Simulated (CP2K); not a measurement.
# SnH4O2 (SMILES [OH][SnH2][OH]): AM1, part 2 of 2

CP2K 2026.2. Earlier steps stand in the parts before.

## (3) The doublet anion at the same level

The input, molecule.pdb:

```
HETATM    1 O    MOL A   1      -1.103  -0.769  -0.668  1.00  0.00           O
HETATM    2 Sn   MOL A   1       0.074   0.524   0.190  1.00  0.00          SN
HETATM    3 O    MOL A   1       1.610  -0.585   0.454  1.00  0.00           O
HETATM    4 H    MOL A   1      -1.979  -0.485  -0.918  1.00  0.00           H
HETATM    5 H    MOL A   1       0.446   1.779  -0.843  1.00  0.00           H
HETATM    6 H    MOL A   1      -0.534   1.010   1.665  1.00  0.00           H
HETATM    7 H    MOL A   1       1.486  -1.474   0.121  1.00  0.00           H
END
```

The input, mol.inp:

```
&GLOBAL
 PROJECT mol
 RUN_TYPE ENERGY_FORCE
 PRINT_LEVEL MEDIUM
&END GLOBAL

&FORCE_EVAL
 METHOD Quickstep
 &DFT
  CHARGE -1
  MULTIPLICITY 2
  UKS T
  &QS
   METHOD AM1
   EPS_DEFAULT 1.0E-10
   &SE
    &COULOMB
     CUTOFF [angstrom] 50
     RC_RANGE [angstrom] 0
    &END COULOMB
    &EXCHANGE
     CUTOFF [angstrom] 50
     RC_RANGE [angstrom] 0
    &END EXCHANGE
   &END SE
  &END QS
  &POISSON
   PERIODIC NONE
   POISSON_SOLVER ANALYTIC
  &END POISSON
  &SCF
   SCF_GUESS ATOMIC
   EPS_SCF 1.0E-07
   MAX_SCF 100
   ADDED_MOS 4
   &DIAGONALIZATION
    ALGORITHM STANDARD
   &END DIAGONALIZATION
   &MIXING
    METHOD DIRECT_P_MIXING
    ALPHA 0.4
   &END MIXING
  &END SCF
  &PRINT
   &MOMENTS
    PERIODIC F
    REFERENCE COM
    MAX_MOMENT 1
   &END MOMENTS
   &MO ON
    ENERGIES T
    OCCUPATION_NUMBERS T
    NDIGITS 6
    &EACH
     QS_SCF 0
    &END EACH
    ADD_LAST NUMERIC
   &END MO
   &HIRSHFELD OFF
   &END HIRSHFELD
  &END PRINT
 &END DFT
 &SUBSYS
  &CELL
   ABC [angstrom] 15.6 15.3 14.6
   PERIODIC NONE
  &END CELL
  &TOPOLOGY
   COORD_FILE_NAME molecule.pdb
   COORD_FILE_FORMAT PDB
   CONN_FILE_FORMAT OFF
   &CENTER_COORDINATES
   &END CENTER_COORDINATES
  &END TOPOLOGY
 &END SUBSYS
 &PRINT
  &FORCES ON
  &END FORCES
 &END PRINT
&END FORCE_EVAL
```

Started as:

```sh
$ OMP_NUM_THREADS=1 cp2k.psmp -i mol.inp -o mol.out
```

Log:

```text
CP2K| version string:                                       CP2K version 2026.2
 CP2K| Input file name                                                   mol.inp

 GLOBAL| Basis set file name                                           BASIS_SET
 GLOBAL| Potential file name                                           POTENTIAL
 GLOBAL| Coordinate file name                                       molecule.pdb
 GLOBAL| Method name                                                        CP2K
 GLOBAL| Project name                                                        mol
 GLOBAL| Run type                                                   ENERGY_FORCE
 GLOBAL| FFT library                                                       FFTW3
 GLOBAL| Diagonalization library                                       ScaLAPACK
 GLOBAL| Global print level                                               MEDIUM
 GLOBAL| Total number of message passing processes                             1
 GLOBAL| Number of threads for this process                                    1
 GLOBAL| CPU model name                          Intel(R) Xeon(R) Platinum 8488C

 CELL| Volume [angstrom^3]:                                          3484.728000
 CELL| Vector a [angstrom]:      15.600     0.000     0.000   |a| =    15.600000
 CELL| Vector b [angstrom]:       0.000    15.300     0.000   |b| =    15.300000
 CELL| Vector c [angstrom]:       0.000     0.000    14.600   |c| =    14.600000
 CELL| Angle (b,c), alpha [degree]:                                    90.000000
 CELL| Angle (a,c), beta  [degree]:                                    90.000000
 CELL| Angle (a,b), gamma [degree]:                                    90.000000
 CELL| Numerically orthorhombic:                                             YES
 CELL| Periodicity                                                          NONE

                                   2008 - 2015

 SEMIEMPIRICAL|                             Coulomb Integral cutoff/taper values
 SEMIEMPIRICAL| Cutoff [a.u.]                                             94.486
 SEMIEMPIRICAL| Taper  [a.u.]                                             94.486
 SEMIEMPIRICAL| Range  [a.u.]                                              0.000

 SEMIEMPIRICAL|                            Exchange Integral cutoff/taper values
 SEMIEMPIRICAL| Cutoff [a.u.]                                             94.486
 SEMIEMPIRICAL| Taper  [a.u.]                                             94.486
 SEMIEMPIRICAL| Range  [a.u.]                                              0.000

 ATOMIC KIND INFORMATION

  1. Atomic kind: O                                     Number of atoms:       2

     Orbital Basis Set                                             Oxygen_STO-6G

       Number of orbital shell sets:                                           2
       Number of orbital shells:                                               2
       Number of primitive Cartesian functions:                               12
       Number of Cartesian basis functions:                                    4
       Number of spherical basis functions:                                    4
       Norm type:                                                              2

     AE Potential information for                                         Oxygen
       Gaussian exponent of the core charge distribution:               3.753049
       Electronic configuration (s p d ...):                       2   4   0   0

  2. Atomic kind: SN                                    Number of atoms:       1

     Orbital Basis Set                                                Tin_STO-6G

       Number of orbital shell sets:                                           2
       Number of orbital shells:                                               2
       Number of primitive Cartesian functions:                               12
       Number of Cartesian basis functions:                                    4
       Number of spherical basis functions:                                    4
       Norm type:                                                              2

     AE Potential information for                                            Tin
       Gaussian exponent of the core charge distribution:               1.005986
       Electronic configuration (s p d ...):                       2   2   0   0

  3. Atomic kind: H                                     Number of atoms:       4

     Orbital Basis Set                                           Hydrogen_STO-6G

       Number of orbital shell sets:                                           1
       Number of orbital shells:                                               1
       Number of primitive Cartesian functions:                                6
       Number of Cartesian basis functions:                                    1
       Number of spherical basis functions:                                    1
       Norm type:                                                              2

     AE Potential information for                                       Hydrogen
       Gaussian exponent of the core charge distribution:              12.500000
       Electronic configuration (s p d ...):                       1   0   0   0

 MOLECULE KIND INFORMATION

 All atoms are their own molecule, skipping detailed information

 TOTAL NUMBERS AND MAXIMUM NUMBERS

[... 70 lines left out ...]
  Step     Update method      Time    Convergence         Total energy    Change
[... 44 lines left out ...]
  *** SCF run converged in    42 steps ***

  Core-core repulsion energy [eV]:                            902.98341133720226
  Core Hamiltonian energy [eV]:                             -1326.37027504983280
  Two-electron integral energy [eV]:                         -710.30039437590710
  Electronic energy [eV]:                                   -1681.52047223778618

  Total energy [eV]:                                         -778.53706090058415

  Atomic reference energy [eV]:                               775.80726055784544
  Heat of formation [kcal/mol]:                               -62.95069636283043

 MO| ALPHA EIGENVALUES AND OCCUPATION NUMBERS
 MO|
 MO|  Index      Eigenvalue [a.u.]        Eigenvalue [eV]             Occupation
 MO|      1              -1.077380             -29.316997               1.000000
 MO|      2              -1.072406             -29.181648               1.000000
 MO|      3              -0.434265             -11.816940               1.000000
[... 11 lines of this table left out ...]
 MO|     15               0.420687              11.447487               0.000000
 MO| Sum:                                                              11.000000
 MO| E(Fermi):           -0.038951 a.u.         -1.059906 eV
 MO| Band gap:            0.291040 a.u.          7.919592 eV

 MO| BETA EIGENVALUES AND OCCUPATION NUMBERS
 MO|
 MO|  Index      Eigenvalue [a.u.]        Eigenvalue [eV]             Occupation
 MO|      1              -1.066080             -29.009523               1.000000
 MO|      2              -1.061386             -28.881787               1.000000
 MO|      3              -0.423542             -11.525150               1.000000
[... 10 lines of this table left out ...]
 MO|     14               0.334851               9.111767               0.000000
 MO| Sum:                                                              10.000000
 MO| E(Fermi):           -0.152955 a.u.         -4.162111 eV
 MO| Band gap:            0.402575 a.u.         10.954624 eV

 POPULATION ANALYSIS

 # Atom  Element  Kind  Atomic population (alpha,beta)   Net charge  Spin moment
      1     O        1           3.415040     3.327587    -0.742627     0.087452
      3     O        1           3.404349     3.313151    -0.717500     0.091198
      2     SN       2           1.634646     1.312957     1.052397     0.321689
      4     H        3           0.425062     0.423218     0.151720     0.001844
      5     H        3           0.852576     0.603149    -0.455725     0.249427
      6     H        3           0.852035     0.603172    -0.455207     0.248863
      7     H        3           0.416292     0.416766     0.166942    -0.000474
 # Total charge and spin        11.000000    10.000000    -1.000000

 SE_DIPOLE| Dipole type                                             non-periodic
 SE_DIPOLE| Moment [a.u.]           0.50141886      -0.07570138       0.17661670
 SE_DIPOLE| Moment [Debye]          1.27447950      -0.19241371       0.44891483
 SE_DIPOLE| Derivative [a.u.]       0.00000000       0.00000000       0.00000000

 ENERGY| Total FORCE_EVAL ( QS ) energy [hartree]            -28.610711789029633

 FORCES| Atomic forces [hartree/bohr]
 FORCES|   Atom     x               y               z               |f|
 FORCES|      1 -6.13758609E-02 -5.76665883E-02 -4.17173148E-02   9.39827966E-02
 FORCES|      2 -3.26835943E-02  1.12744289E-01  2.18134677E-02   1.19395642E-01
 FORCES|      3  8.29019875E-02 -7.18480862E-02  1.03986561E-02   1.10195368E-01
[... 4 lines of this table left out ...]
 FORCES| Sum    -4.57966998E-16  2.08166817E-16  4.02455846E-16
 FORCES| Total atomic force                                       6.44234354E-16

 MEMORY| Estimated peak process memory [MiB]                                 187

 -------------------------------------------------------------------------------
 ----                             MULTIGRID INFO                            ----
 -------------------------------------------------------------------------------
 total grid count     :           930              cutoff [a.u.]            1.00

 -------------------------------------------------------------------------------
 -                                                                             -
 -                                T I M I N G                                  -
 -                                                                             -
 -------------------------------------------------------------------------------
 SUBROUTINE                       CALLS  ASD         SELF TIME        TOTAL TIME
                                MAXIMUM       AVERAGE  MAXIMUM  AVERAGE  MAXIMUM
 CP2K                                 1  1.0    0.006    0.006    0.194    0.194
 qs_forces                            1  2.0    0.000    0.000    0.180    0.180
 qs_energies                          1  3.0    0.000    0.000    0.177    0.177
 scf_env_do_scf                       1  4.0    0.000    0.000    0.175    0.175
 scf_env_do_scf_inner_loop           42  5.0    0.003    0.003    0.175    0.175
 qs_scf_new_mos                      42  6.0    0.001    0.001    0.134    0.134
 calculate_dm_sparse                 84  7.0    0.001    0.001    0.079    0.079
 cp_dbcsr_plus_fm_fm_t               84  8.0    0.001    0.001    0.078    0.078
 dbcsr_multiply_generic              84  9.0    0.003    0.003    0.058    0.058
 make_m2s                           168 10.0    0.002    0.002    0.034    0.034
 qs_ks_update_qs_env                 42  6.0    0.000    0.000    0.031    0.031
 rebuild_ks_matrix                   43  6.9    0.000    0.000    0.031    0.031
 build_se_fock_matrix                43  7.9    0.001    0.001    0.031    0.031
 build_fock_matrix_coulomb           43  8.9    0.005    0.005    0.025    0.025
 dbcsr_complete_redistribute        252  9.3    0.009    0.009    0.024    0.024
 -------------------------------------------------------------------------------

 -------------------------------------------------------------------------------
```

Run time: 1.2 s. Hardware: 1 thread of Intel Xeon Platinum 8488C (Sapphire Rapids), shared host; peak memory 0.19 GiB.

## (4) What came out

This closing draws on all 2 parts.

At AM1:

| quantity | value |
| --- | --- |
| singlet SnH4O2: total energy | -28.58238 Eh |
| singlet SnH4O2: dipole moment | 2.52 D |
| singlet SnH4O2: HOMO energy | -10.88 eV |
| singlet SnH4O2: LUMO energy | -0.48 eV |
| singlet SnH4O2: HOMO–LUMO gap | 10.40 eV |
| singlet SnH4O2: heat of formation at this unrelaxed shape | -45.2 kcal/mol |
| singlet SnH4O2: largest force on an atom | 5.123 eV/Å |
| doublet anion: total energy | -28.61071 Eh |
| doublet anion: HOMO energy (highest over α and β) | -1.06 eV |
| doublet anion: LUMO energy (lowest over α and β) | 6.79 eV |
| doublet anion: heat of formation at this unrelaxed shape | -63.0 kcal/mol |
| doublet anion: largest force on an atom | 6.140 eV/Å |
| vertical electron affinity (to the doublet anion) | 0.771 eV |

At fixed nuclei the extra electron is bound by 0.77 eV (74.4 kJ/mol). The largest force (singlet SnH4O2) is 5.12 eV/Å: the shape isn't a stationary point for this species at this level. A minimal valence basis can't be trusted even for the sign of an electron affinity.
